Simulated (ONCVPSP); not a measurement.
# Mg: generating and testing an ONCV potential

Aim: build the potential from the settings below, then test how well it stands in for the atom: other configurations, scattering, ghost states and the plane-wave cutoff that it needs.

The numbers are computed with ONCVPSP 4.0.1 (PBEsol, scalar-relativistic, spin-unpolarised reference atom).

### 1 Starting point

The settings as typed:

| Quantity | Value |
| --- | --- |
| element | magnesium (Mg, Z = 12) |
| type | optimised norm-conserving Vanderbilt (ONCV) |
| frozen core | [Ne] |
| valence charge | 2 |
| reference configuration | 3s2 |
| partial waves | 3s: rc 1.95 bohr, ncon 4, nbas 7, qcut 2.9 1/bohr, 2 projectors, debl 1.2 Ha; p scattering state at 0.12 Ha: rc 2.05 bohr, ncon 4, nbas 7, qcut 3.7 1/bohr, 2 projectors, debl 0.4 Ha; d scattering state at 0.06 Ha: rc 2.05 bohr, ncon 3, nbas 7, qcut 4.5 1/bohr, 3 projectors, debl 3.4 Ha |
| local potential | polynomial inside 1.40 bohr (lpopt 5, dvloc0 6 Ha) |
| core correction | Teter function, fcfact 5.75, rcfact 1.35 |

The outer shells as boxes (Hund's rule for the drawing; the calculation is spin-unpolarised):

```
[Ne] core
3s [↑↓]
```

The nodes and maxima of the atom's own shells, from an earlier all-electron run, set the scale for the radii.

All-electron outer shells of the reference configuration (PBEsol, scalar-relativistic, ld1.x):

```csv
shell,level (eV),outermost node (bohr),outermost maximum (bohr)
2p,-46.55,–,0.48
3s,-4.68,0.90,2.56
3p,-1.30,0.96,3.50
```

### 2 Generating the potential

Mg.dat reads:

```
# ATOM AND REFERENCE CONFIGURATION
# atsym  z   nc   nv     iexc    psfile
  Mg 12.00    3    1  -116133      upf
#
#   n    l    f
    1    0    2.00
    2    0    2.00
    2    1    6.00
    3    0    2.00
#
# PSEUDOPOTENTIAL AND OPTIMIZATION
# lmax
    2
#
#   l,   rc,      ep,       ncon, nbas, qcut
    0    1.95    0.00    4    7    2.90
    1    2.05    0.12    4    7    3.70
    2    2.05    0.06    3    7    4.50
#
# LOCAL POTENTIAL
# lloc, lpopt,  rc(5),   dvloc0
    4    5    1.40    6.00
#
# VANDERBILT-KLEINMAN-BYLANDER PROJECTORs
# l, nproj, debl
    0    2    1.20
    1    2    0.40
    2    3    3.40
#
# MODEL CORE CHARGE
# icmod, fcfact, rcfact
    3    5.75    1.35
#
# LOG DERIVATIVE ANALYSIS
# epsh1, epsh2, depsh
   -2.00    5.00    0.02
#
# OUTPUT GRID
# rlmax, drl
    6.00    0.01
#
# TEST CONFIGURATIONS
# ncnf
    4
# nvcnf
#   n    l    f
    1
    3    0    1.00
#
    1
    3    0    1.50
#
    2
    3    0    1.00
    3    1    1.00
#
    2
    3    0    0.00
    3    1    1.00
#
```

Run with:

```bash
$ oncvpsp.x < Mg.dat > Mg.out
```

The output, Mg.out (without the consistency checks and plot data):

```text
ONCVPSP  (Optimized Norm-Conservinng Vanderbilt PSeudopotential)
scalar-relativistic version 4.0.1

#   n    l    f        energy (Ha)
    1    0    2.00    -4.6180734E+01
    2    0    2.00    -2.9250022E+00
    2    1    6.00    -1.7107203E+00
    3    0    2.00    -1.7196491E-01

Reference configufation results
  iterations    26
  all-electron total energy (Ha)   -1.99840359D+02

Begin loop to  construct optimized pseudo wave functions
and semi-local pseudopoentials for all angular momenta

   Wellstate for l =  0  n =  4
     eigenvalue =   1.0280
     asymptotic potential =   1.5280
     half-point radius =  3.6425

Calculating optimized projector #   1

 for l=   0

    Fraction of norm inside rc  0.157158
    Optimizing pswf for qcut=   2.89 a_B^-1,  ecut=   4.19 Ha
    Residual kinetic energy error=  4.57D-04 Ha

    Energy error per electron        Cutoff
         Ha          eV             Ha
         0.01000     0.27211        1.96
         0.00100     0.02721        3.64
         0.00010     0.00272        7.39
         0.00001     0.00027       17.84

Calculating optimized projector #   2

 for l=   0

    Fraction of norm inside rc  0.241180
    Optimizing pswf for qcut=   2.89 a_B^-1,  ecut=   4.19 Ha
    Residual kinetic energy error=  1.60D-02 Ha

    Energy error per electron        Cutoff
         Ha          eV             Ha
         0.01000     0.27211        5.97
         0.00100     0.02721       37.43
         0.00010     0.00272       46.28
         0.00001     0.00027       61.11

   Wellstate for l =  1  n =  3
     eigenvalue =   0.1200
     asymptotic potential =   0.6200
     half-point radius =  3.8350

   Wellstate for l =  1  n =  4
     eigenvalue =   0.5200
     asymptotic potential =   1.0200
     half-point radius =  5.9369

Calculating optimized projector #   1

 for l=   1

    Fraction of norm inside rc  0.219456
    Optimizing pswf for qcut=   3.70 a_B^-1,  ecut=   6.83 Ha
    Residual kinetic energy error=  4.21D-04 Ha

    Energy error per electron        Cutoff
         Ha          eV             Ha
         0.01000     0.27211        1.24
         0.00100     0.02721        2.38
         0.00010     0.00272       27.58
         0.00001     0.00027       35.17

Calculating optimized projector #   2

 for l=   1

    Fraction of norm inside rc  0.163804
    Optimizing pswf for qcut=   3.70 a_B^-1,  ecut=   6.83 Ha
    Residual kinetic energy error=  4.30D-03 Ha

    Energy error per electron        Cutoff
         Ha          eV             Ha
         0.01000     0.27211        1.72
         0.00100     0.02721       13.43
         0.00010     0.00272       42.10
         0.00001     0.00027       49.33

   Wellstate for l =  2  n =  3
     eigenvalue =   0.0600
     asymptotic potential =   0.5600
     half-point radius = 20.2832

   Wellstate for l =  2  n =  5
     eigenvalue =   3.4600
     asymptotic potential =   3.9600
     half-point radius =  3.3889

   Wellstate for l =  2  n =  7
     eigenvalue =   6.8600
     asymptotic potential =   7.3600
     half-point radius =  3.7111

Calculating optimized projector #   1

 for l=   2

    Fraction of norm inside rc  0.006136
    Optimizing pswf for qcut=   4.51 a_B^-1,  ecut=  10.17 Ha
    Residual kinetic energy error=  2.45D-06 Ha

    Energy error per electron        Cutoff
         Ha          eV             Ha
         0.01000     0.27211        0.51
         0.00100     0.02721        1.80
         0.00010     0.00272        5.11
         0.00001     0.00027        8.41

Calculating optimized projector #   2

 for l=   2

    Fraction of norm inside rc  0.216421
    Optimizing pswf for qcut=   4.51 a_B^-1,  ecut=  10.17 Ha
    Residual kinetic energy error=  2.62D-02 Ha

    Energy error per electron        Cutoff
         Ha          eV             Ha
         0.01000     0.27211       12.75
         0.00100     0.02721       51.54
         0.00010     0.00272       74.92

Calculating optimized projector #   3

 for l=   2

    Fraction of norm inside rc  0.135558
    Optimizing pswf for qcut=   4.51 a_B^-1,  ecut=  10.17 Ha
    Residual kinetic energy error=  4.45D-01 Ha

    Energy error per electron        Cutoff
         Ha          eV             Ha
         0.01000     0.27211       16.22
         0.00100     0.02721       30.71
         0.00010     0.00272       59.00
         0.00001     0.00027      102.28

Construct Vanderbilt / Kleinmman-Bylander projectors

B matrix Hermiticity error, ll=   0
   1   2    3.3904E-05

  Orthonormal projector coefficients  1.1101E+01  6.1917E-01

B matrix Hermiticity error, ll=   1
   1   2    9.0570E-06

  Orthonormal projector coefficients -2.0087E+01  5.9405E-01

B matrix Hermiticity error, ll=   2
   1   2   -5.0137E-06
   1   3    1.4673E-05
   2   3   -1.2333E-04

  Orthonormal projector coefficients -4.8983E+00 -3.4500E+00 -7.7970E-01

Model core correction analysis
  based on d2Exc/dn_idn_j

d2excae - all-electron derivatives

   -3.838351D-02

d2excps - pseudofunction derivatives with no core correction

   -4.073396D-02

rms 2nd derivative error    2.350455E-03

rmatch, rhocmatch    1.6928    0.1562

Teter function model core charge with specified parameters

d2excps - pseudofunction derivatives with core correction

   -3.682341D-02

rms 2nd derivative error    1.560097E-03

Pseudoatom total energy   -0.836981

Diagnostic tests using Vanderbilt-Kleinman-Bylander pseudopotentials
  1 or more projectors used as specified by nproj input data

   l    rcore       rmatch      e in        delta e   norm test  slope test

   0   1.9541509   2.0134831  -0.1719649   0.0000000   1.0000110   1.0000083
   0   1.9541509   2.0134831   1.0280351   0.0000040   1.0000910   1.0000910

   1   2.0622434   2.1248576   0.1200000   0.0000022   1.0000564   1.0000564
   1   2.0622434   2.1248576   0.5200000   0.0000040   1.0000548   1.0000548

   2   2.0622434   2.1248576   0.0600000  -0.0000767   0.9999842   0.9999842
   2   2.0622434   2.1248576   3.4600000  -0.0003720   1.0002060   1.0002060
   2   2.0622434   2.1248576   6.8600000   0.0000102   1.0002450   1.0002450

 Testing for bound ghosts
   n   l    E NL Schr. Eq   E Basis Diag.   E Cutoff

   1   0       -0.171965       -0.150008     48.60

       1                       -5.736592     51.66  WARNING - GHOST(-)
   2   1       -0.047976        0.002192     51.66

 Testing for highly-localized positive-energy ghosts
       l    <radius>/rc     E Basis Diag.   E Cutoff

       0        0.975567       48.561828     48.60  WARNING - GHOST(+)

Test configuration 0

   n   l     f        eae           eps        diff
   1   0  2.0000  -46.18073371
   2   0  2.0000   -2.92500224
   2   1  6.0000   -1.71072028
   3   0  2.0000   -0.17196491   -0.17196487    3.57D-08

    Total energies and differences
      AE_ref= -1.99840359D+02  AE_tst= -1.99840359D+02  dif=  0.00D+00
      PS_ref= -8.36981247D-01  PS_tst= -8.36981247D-01  dif=  3.33D-16
      PSP excitation error= -3.33D-16

Test configuration 1

   n   l     f        eae           eps        diff
   1   0  2.0000  -46.51888254
   2   0  2.0000   -3.25805783
   2   1  6.0000   -2.04336711
   3   0  1.0000   -0.41564434   -0.41652972   -8.85D-04

    Total energies and differences
      AE_ref= -1.99840359D+02  AE_tst= -1.99549283D+02  dif=  2.91D-01
      PS_ref= -8.36981247D-01  PS_tst= -5.45582237D-01  dif=  2.91D-01
      PSP excitation error= -3.23D-04

Test configuration 2

   n   l     f        eae           eps        diff
   1   0  2.0000  -46.33920990
   2   0  2.0000   -3.08150963
   2   1  6.0000   -1.86706563
   3   0  1.5000   -0.28971252   -0.28996248   -2.50D-04

    Total energies and differences
      AE_ref= -1.99840359D+02  AE_tst= -1.99725374D+02  dif=  1.15D-01
      PS_ref= -8.36981247D-01  PS_tst= -7.21944847D-01  dif=  1.15D-01
      PSP excitation error= -5.14D-05

Test configuration 3

   n   l     f        eae           eps        diff
   1   0  2.0000  -46.25849609
   2   0  2.0000   -3.00147979
   2   1  6.0000   -1.78663997
   3   0  1.0000   -0.20670705   -0.20726945   -5.62D-04
   3   1  1.0000   -0.07555842   -0.07559421   -3.58D-05

    Total energies and differences
      AE_ref= -1.99840359D+02  AE_tst= -1.99712678D+02  dif=  1.28D-01
      PS_ref= -8.36981247D-01  PS_tst= -7.09038865D-01  dif=  1.28D-01
      PSP excitation error= -2.61D-04

Test configuration 4

   n   l     f        eae           eps        diff
   1   0  2.0000  -46.58716698
   2   0  2.0000   -3.32562643
   2   1  6.0000   -2.11012964
   3   1  1.0000   -0.28462219   -0.28505506   -4.33D-04

    Total energies and differences
      AE_ref= -1.99840359D+02  AE_tst= -1.99390908D+02  dif=  4.49D-01
      PS_ref= -8.36981247D-01  PS_tst= -3.86142100D-01  dif=  4.51D-01
      PSP excitation error= -1.39D-03
```

Run time: 3.6 s. Hardware: 1 thread of Intel Xeon Platinum 8488C, shared host.

Partial waves on a coarse radial grid (AE all-electron, PS pseudo):

| r (bohr) | 3s AE | 3s PS |
| --- | --- | --- |
| 0.103 | 0.1020 | 0.0110 |
| 0.205 | -0.0441 | 0.0227 |
| 0.308 | -0.1727 | 0.0363 |
| 0.410 | -0.2338 | 0.0520 |
| 0.513 | -0.2365 | 0.0706 |
| 0.615 | -0.1992 | 0.0922 |
| 0.718 | -0.1371 | 0.1173 |
| 0.820 | -0.0634 | 0.1455 |
| 0.923 | 0.0156 | 0.1771 |
| 1.025 | 0.0931 | 0.2115 |
| 1.128 | 0.1676 | 0.2487 |
| 1.230 | 0.2358 | 0.2876 |
| 1.332 | 0.2976 | 0.3278 |
| 1.435 | 0.3532 | 0.3686 |
| 1.538 | 0.4019 | 0.4085 |
| 1.640 | 0.4437 | 0.4459 |
| 1.743 | 0.4799 | 0.4803 |
| 1.845 | 0.5102 | 0.5102 |
| 1.948 | 0.5357 | 0.5356 |
| 2.050 | 0.5560 | 0.5560 |
| 2.153 | 0.5720 | 0.5720 |
| 2.255 | 0.5837 | 0.5837 |
| 2.358 | 0.5916 | 0.5916 |
| 2.460 | 0.5960 | 0.5960 |
| 2.562 | 0.5973 | 0.5973 |
| 2.665 | 0.5959 | 0.5959 |

Densities times 4π (e/bohr³); a dash where the program caps the true core:

| r (bohr) | pseudo valence | true core | model core |
| --- | --- | --- | --- |
| 0.103 | 0.02277 | – | 0.8924 |
| 0.308 | 0.02772 | – | 0.848 |
| 0.513 | 0.0379 | – | 0.7654 |
| 0.718 | 0.05339 | – | 0.6555 |
| 0.923 | 0.07366 | – | 0.5318 |
| 1.128 | 0.09723 | – | 0.4078 |
| 1.332 | 0.1211 | 0.862 | 0.2951 |
| 1.538 | 0.1411 | 0.3231 | 0.1996 |
| 1.743 | 0.1519 | 0.1237 | 0.1262 |
| 1.948 | 0.1512 | 0.04838 | 0.07378 |
| 2.153 | 0.1412 | 0.01926 | 0.03947 |
| 2.358 | 0.1259 | 0.00779 | 0.019 |
| 2.562 | 0.1087 | 0.003203 | 0.008047 |

### 3 The configuration tests of the same run

Excitation and ionisation energies from 3s2, with the error of the potential.

```csv
valence configuration,charge,ΔE all-electron (eV),error AE − PS (meV)
3s1,+1,7.921,-8.8
3s1.5,+0.5,3.129,-1.4
3s1 3p1,0,3.474,-7.1
3s0 3p1,+1,12.230,-38
```

### 4 Does it scatter like the atom?

Taken from the files of the generation run. The phase is arctan(r·R′/R) of the radial function R, unwrapped, with energies in Ha. A pole is an energy at which the radial function vanishes at the test radius. The pseudo phase is shifted by a multiple of π to meet the all-electron one at the reference energy. Levels narrower than the energy grid can be missing from the poles. The last column is the largest difference on the grid between −0.5 and +0.5 Ha.

| channel | radius (bohr) | reference (Ha) | poles AE | poles PS | window around the reference with phases within 0.05 rad (Ha) | largest difference near zero (rad) |
| --- | --- | --- | --- | --- | --- | --- |
| s | 1.98 | -0.17 | 2.14 | 2.10 | below 2.9 | 0.000 |
| p | 2.09 | 0.12 | -1.68, 2.13 | 2.06 | -1.4 to 2.8 | 0.002 |
| d | 2.09 | 0.06 | 2.12 | 2.12 | the whole range | 0.000 |

Phases (rad) along the scan:

| E (Ha) | p AE | p PS | d AE | d PS |
| --- | --- | --- | --- | --- |
| -1.98 | 1.150 | -1.864 | 1.284 | 1.284 |
| -1.62 | -1.741 | -1.909 | 1.252 | 1.252 |
| -1.26 | -1.942 | -1.974 | 1.208 | 1.208 |
| -0.90 | -2.065 | -2.077 | 1.144 | 1.144 |
| -0.54 | -2.259 | -2.264 | 1.041 | 1.041 |
| -0.18 | -2.667 | -2.667 | 0.854 | 0.853 |
| 0.18 | -3.449 | -3.449 | 0.442 | 0.442 |
| 0.54 | -4.085 | -4.085 | -0.360 | -0.360 |
| 0.90 | -4.378 | -4.378 | -0.996 | -0.996 |
| 1.26 | -4.527 | -4.529 | -1.286 | -1.286 |
| 1.62 | -4.620 | -4.624 | -1.437 | -1.437 |
| 1.98 | -4.687 | -4.697 | -1.537 | -1.538 |
| 2.34 | -4.745 | -4.765 | -1.621 | -1.621 |
| 2.70 | -4.803 | -4.841 | -1.711 | -1.711 |
| 3.06 | -4.871 | -4.949 | -1.839 | -1.839 |
| 3.42 | -4.969 | -5.156 | -2.112 | -2.112 |
| 3.78 | -5.154 | -5.746 | -3.019 | -3.021 |
| 4.14 | -5.663 | -6.893 | -4.067 | -4.068 |
| 4.50 | -6.818 | -7.373 | -4.379 | -4.379 |
| 4.86 | -7.375 | -7.546 | -4.505 | -4.505 |

### 5 Convergence and ghost test

From the same output: the cutoffs (Ha) at which the residual kinetic energy of the hardest occupied pseudo-wave falls to 1 and 0.1 mHa per electron are 3.6 Ha and 7.4 Ha.

The program's own ghost test: GHOST(-) flagged for p at -156.1 eV; GHOST(+) flagged for s at 1321.4 eV.

Cutoff (Ha) at which the first wave of each channel reaches a given error (Ha per electron):

| error | s | p | d |
| --- | --- | --- | --- |
| 1.0e-02 | 2.0 | 1.2 | 0.5 |
| 3.2e-03 | 2.9 | 1.6 | 1.0 |
| 1.0e-03 | 3.6 | 2.4 | 1.8 |
| 3.2e-04 | 4.4 | 8.6 | 3.4 |
| 1.0e-04 | 7.4 | 27.6 | 5.1 |
| 3.2e-05 | 10.5 | 32.2 | 6.8 |
| 1.0e-05 | 17.8 | 35.2 | 8.4 |

### 6 Outcome

| quantity | value |
| --- | --- |
| cutoffs for 1 and 0.1 mHa per electron, occupied waves | 3.6 Ha and 7.4 Ha |
| bound ghosts | p at -156.10 eV |
| GHOST(+) flags | none at low energy (1 near or above the test basis's cutoff) |
| largest test error (AE − PS) | -38 meV, for 3s0 3p1 |
| largest phase difference near zero energy, channels read | 0.002 rad |
| rms error of d²Exc/dn², without and with the model core | 2.35 and 1.56 mHa |

In words: A bound ghost (p) makes it unfit for use: electrons can fall into a state that the atom doesn't have. The worst unpolarised test, 3s0 3p1, is off by 38 meV on 12.2 eV; by total energies transferability rates as fair. It counts as soft on the atom at that tolerance, with 3.6 Ha needed at the looser tolerance. Near zero energy the phases of the channels with partial waves agree within 0.002 rad.
